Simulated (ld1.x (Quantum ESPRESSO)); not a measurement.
**Br: generating and testing an ultrasoft potential**

Task: generate the file, and judge it by its errors in other configurations, its logarithmic derivatives, its ghosts and its cutoff.

The numbers are computed with ld1.x (Quantum ESPRESSO) 7.5 (PBE, scalar-relativistic, spin-unpolarised reference atom).

**1. The atom and the settings**

Typed settings, in words:

```json
{"element": "bromine (Br, Z = 35)", "type": "ultrasoft", "frozen core": "[Ne] 3s2", "valence charge": "23", "reference configuration": "3p6 3d10 4s2 4p5", "partial waves": "4s (bound): rcut 1.10, rcutus 1.35 bohr; 4s channel at -0.6 Ry: rcut 1.10, rcutus 1.35 bohr; 3p (bound): rcut 0.75, rcutus 0.90 bohr; 4p (bound): rcut 0.75, rcutus 0.90 bohr; 3d (bound): rcut 0.40, rcutus 0.50 bohr; 3d channel at -3.5 Ry: rcut 0.40, rcutus 0.50 bohr; 4f channel at 0.3 Ry: rcut 1.30, rcutus 1.45 bohr; 4f channel at 3.05 Ry: rcut 1.30, rcutus 1.45 bohr", "local potential": "all-electron potential smoothed inside 0.45 bohr (lloc = -1)", "core correction": "Bessel-smoothed model core inside 0.50 bohr", "augmentation charge": "PSQ, inside the norm-conserving radii"}
```

The nodes and maxima of the atom's own shells, from an earlier all-electron run, set the scale for the radii.

All-electron outer shells of the reference configuration (PBE, scalar-relativistic, ld1.x):

| shell | level (eV) | outermost node (bohr) | outermost maximum (bohr) |
| --- | --- | --- | --- |
| 2p | -1528.56 | – | 0.13 |
| 3s | -238.08 | 0.23 | 0.48 |
| 3p | -173.49 | 0.21 | 0.48 |
| 3d | -66.72 | – | 0.43 |
| 4s | -20.13 | 0.67 | 1.41 |
| 4p | -7.86 | 0.70 | 1.66 |

**2. Generation**

Br.in reads:

```
 &input
   title='Br', zed=35., rel=1, dft='PBE', iswitch=3,
   config='[Ar] 3d10 4s2 4p5 4f-2',
   nld=4, rlderiv=1.60, eminld=-15.0, emaxld=5.0, deld=0.04
 /
 &inputp
   pseudotype=3, tm=.true., lloc=-1, rcloc=0.45,
   nlcc=.true., new_core_ps=.true., rcore=0.50,
   which_augfun='PSQ', rmatch_augfun_nc=.true.,
   file_pseudopw='Br.UPF', file_wfcaegen='ae.wfc', file_wfcncgen='nc.wfc', file_beta='beta', file_chi='chi', file_wfcusgen='us.wfc'
 /
8
4S  1  0   2.00   0.00  1.10  1.35  0.0
4S  1  0   0.00  -0.60  1.10  1.35  0.0
3P  2  1   6.00   0.00  0.75  0.90  0.0
4P  3  1   5.00   0.00  0.75  0.90  0.0
3D  3  2  10.00   0.00  0.40  0.50  0.0
3D  3  2   0.00  -3.50  0.40  0.50  0.0
4F  4  3  -2.00   0.30  1.30  1.45  0.0
4F  4  3  -2.00   3.05  1.30  1.45  0.0
 &test
   configts(1)='3p6 3d10 4s2 4p5'
 /
```

Launch:

```sh
$ ld1.x < Br.in > Br.out
```

What the program wrote to Br.out (without the banner and most projector matrices):

```text
     Program LD1 v.7.5
     --------------------------- All-electron run ----------------------------

     Br
     scalar relativistic calculation

     atomic number is 35.00
     dft =PBE   lsd =0 sic =0 latt =0  beta=0.20 tr2=1.0E-14
     Exchange-correlation= PBE
                           (   1   4   3   4   0   0   0)
     mesh =1213 r(mesh) =  98.95369 a.u. xmin = -7.00 dx = 0.01250
     1 Ry =  13.60569312 eV, c = 137.03599908

     n l     nl                  e(Ry)          e(Ha)          e(eV)
     1 0     1S 1( 2.00)      -978.8645      -489.4322    -13318.1300
     2 0     2S 1( 2.00)      -127.3806       -63.6903     -1733.1013
     2 1     2P 1( 6.00)      -112.3470       -56.1735     -1528.5587
     3 0     3S 1( 2.00)       -17.4982        -8.7491      -238.0753
     3 1     3P 1( 6.00)       -12.7514        -6.3757      -173.4923
     3 2     3D 1(10.00)        -4.9037        -2.4519       -66.7184
     4 0     4S 1( 2.00)        -1.4798        -0.7399       -20.1342
     4 1     4P 1( 5.00)        -0.5777        -0.2888        -7.8596

     final scf error:  9.2E-15 reached in  38 iterations

     Etot =   -5212.829535 Ry,   -2606.414768 Ha,  -70924.158959 eV

     Ekin =    5325.613312 Ry,    2662.806656 Ha,   72458.660419 eV
     Encl =  -12569.667307 Ry,   -6284.833654 Ha, -171019.036043 eV
     Eh   =    2215.406330 Ry,    1107.703165 Ha,   30142.138670 eV
     Exc  =    -184.181870 Ry,     -92.090935 Ha,   -2505.922004 eV

     normalization and overlap integrals

     s(1S/1S) =  1.000000  <r> =   0.0427  <r2> =    0.0025  r(max) =   0.0279
     s(2S/2S) =  1.000000  <r> =   0.1895  <r2> =    0.0424  r(max) =   0.1584
     s(2P/2P) =  1.000000  <r> =   0.1654  <r2> =    0.0335  r(max) =   0.1280
     s(3S/3S) =  1.000000  <r> =   0.5514  <r2> =    0.3498  r(max) =   0.4817
     s(3P/3P) =  1.000000  <r> =   0.5641  <r2> =    0.3728  r(max) =   0.4817
     s(3D/3D) =  1.000000  <r> =   0.5904  <r2> =    0.4326  r(max) =   0.4305
     s(4S/4S) =  1.000000  <r> =   1.6749  <r2> =    3.2214  r(max) =   1.4115
     s(4P/4P) =  1.000000  <r> =   2.1055  <r2> =    5.2358  r(max) =   1.6606

     ------------------------ End of All-electron run ------------------------

     --------------------- Generating US pseudopotential ---------------------

      Generating local potential from pseudized AE potential:
      Matching radius rcloc =   0.4500

      Local pseudo, rcloc= 0.447 Estimated cut-off energy=   120.52 Ry

      Computing core charge for nlcc:

       r > 0.50 : true rho core
      Core charge pseudized with two Bessel functions
      Integrated core pseudo-charge :   2.80
      Wfc-us  4S rcutus= 1.343  Estimated cut-off energy=    24.07 Ry
      Wfc-us  4S rcutus= 1.343  Estimated cut-off energy=    25.23 Ry
      Wfc-us  3P rcutus= 0.900  Estimated cut-off energy=   104.07 Ry
      Wfc-us  4P rcutus= 0.900  Estimated cut-off energy=   194.54 Ry
      Wfc-us  3D rcutus= 0.494  Estimated cut-off energy=   459.14 Ry
      Wfc-us  3D rcutus= 0.494  Estimated cut-off energy=   462.65 Ry
      Wfc-us  4F rcutus= 1.447  Estimated cut-off energy=    66.98 Ry
      Wfc-us  4F rcutus= 1.447  Estimated cut-off energy=    69.48 Ry

     Q pseudized with Bessel functions
     Expected ecutrho=    2629.9099 due to l1=  2   l2=  3

     ------------------- End of pseudopotential generation -------------------

     [... the all-electron block is printed once more ...]


     Computing logarithmic derivative in   1.60950
     Computing logarithmic derivative in   1.60950
     Computing the partial wave expansion
     R is outside the sphere for l=    0 j= 0.00
     R is outside the sphere for l=    0 j= 0.00
     R is outside the sphere for l=    1 j= 0.00
     R is outside the sphere for l=    1 j= 0.00
     R is outside the sphere for l=    2 j= 0.00
     R is outside the sphere for l=    2 j= 0.00
     R is outside the sphere for l=    3 j= 0.00
     R is outside the sphere for l=    3 j= 0.00

     ---------------------- Testing the pseudopotential ----------------------

     Br
     scalar relativistic calculation

     atomic number is 35.00   valence charge is 23.00
     dft =PBE   lsd =0 sic =0 latt =0  beta=0.20 tr2=1.0E-14
     mesh =1213 r(mesh) =  98.95369 xmin = -7.00 dx = 0.01250

     n l     nl             e AE (Ry)        e PS (Ry)    De AE-PS (Ry)
     2 1     3P   1( 6.00)      -12.75145      -12.75099       -0.00046
     3 2     3D   1(10.00)       -4.90371       -4.90318       -0.00053
     1 0     4S   1( 2.00)       -1.47984       -1.47978       -0.00005
     3 1     4P   1( 5.00)       -0.57767       -0.57758       -0.00009

     eps = 2.8E-15  iter = 11

     Etot =   -5212.829535 Ry,   -2606.414768 Ha,  -70924.158959 eV
     Etotps =  -675.077843 Ry,    -337.538922 Ha,   -9184.901968 eV

     Ekin =     463.646655 Ry,     231.823328 Ha,    6308.234106 eV
     Encl =   -1668.438768 Ry,    -834.219384 Ha,  -22700.265873 eV
     Ehrt =     551.167499 Ry,     275.583749 Ha,    7499.015845 eV
     Ecxc =     -65.429195 Ry,     -32.714597 Ha,    -890.209543 eV
     (Ecc =      -5.824455 Ry,      -2.912227 Ha,     -79.245742 eV)
     Epseu=      43.975966 Ry,      21.987983 Ha,     598.323496 eV

     ---------------------- End of pseudopotential test ----------------------
```

It took 3.2 s on 1 thread of Neoverse-V1, shared host. (Generation and the later configuration tests together.)

Partial waves on a coarse radial grid (AE all-electron, PS pseudo):

| r (bohr) | 3d AE | 3d PS | 3p AE | 3p PS |
| --- | --- | --- | --- | --- |
| 0.072 | 0.1205 | 0.0376 | -0.6991 | 0.0611 |
| 0.145 | 0.4819 | 0.2578 | -0.5883 | 0.2351 |
| 0.217 | 0.8526 | 0.6485 | 0.1030 | 0.4822 |
| 0.290 | 1.1199 | 1.0388 | 0.7821 | 0.7595 |
| 0.362 | 1.2589 | 1.2550 | 1.2172 | 1.0080 |
| 0.435 | 1.2962 | 1.2992 | 1.4164 | 1.1912 |
| 0.507 | 1.2628 | 1.2628 | 1.4380 | 1.2795 |
| 0.580 | 1.1860 | 1.1860 | 1.3518 | 1.2719 |
| 0.652 | 1.0881 | 1.0881 | 1.2121 | 1.1852 |
| 0.725 | 0.9801 | 0.9801 | 1.0501 | 1.0465 |
| 0.798 | 0.8717 | 0.8717 | 0.8885 | 0.8893 |
| 0.870 | 0.7695 | 0.7695 | 0.7408 | 0.7409 |
| 0.942 | 0.6745 | 0.6745 | 0.6098 | 0.6098 |
| 1.015 | 0.5870 | 0.5870 | 0.4956 | 0.4956 |
| 1.088 | 0.5086 | 0.5086 | 0.3995 | 0.3995 |
| 1.160 | 0.4403 | 0.4403 | 0.3211 | 0.3211 |
| 1.232 | 0.3802 | 0.3802 | 0.2568 | 0.2568 |
| 1.305 | 0.3270 | 0.3270 | 0.2039 | 0.2039 |
| 1.378 | 0.2807 | 0.2807 | 0.1613 | 0.1613 |
| 1.450 | 0.2411 | 0.2411 | 0.1277 | 0.1277 |
| 1.522 | 0.2068 | 0.2068 | 0.1008 | 0.1008 |
| 1.595 | 0.1769 | 0.1769 | 0.0791 | 0.0791 |
| 1.668 | 0.1511 | 0.1511 | 0.0620 | 0.0620 |
| 1.740 | 0.1292 | 0.1292 | 0.0487 | 0.0487 |
| 1.812 | 0.1104 | 0.1104 | 0.0381 | 0.0381 |
| 1.885 | 0.0941 | 0.0941 | 0.0297 | 0.0297 |

(Part 1 of 2 ends here.)
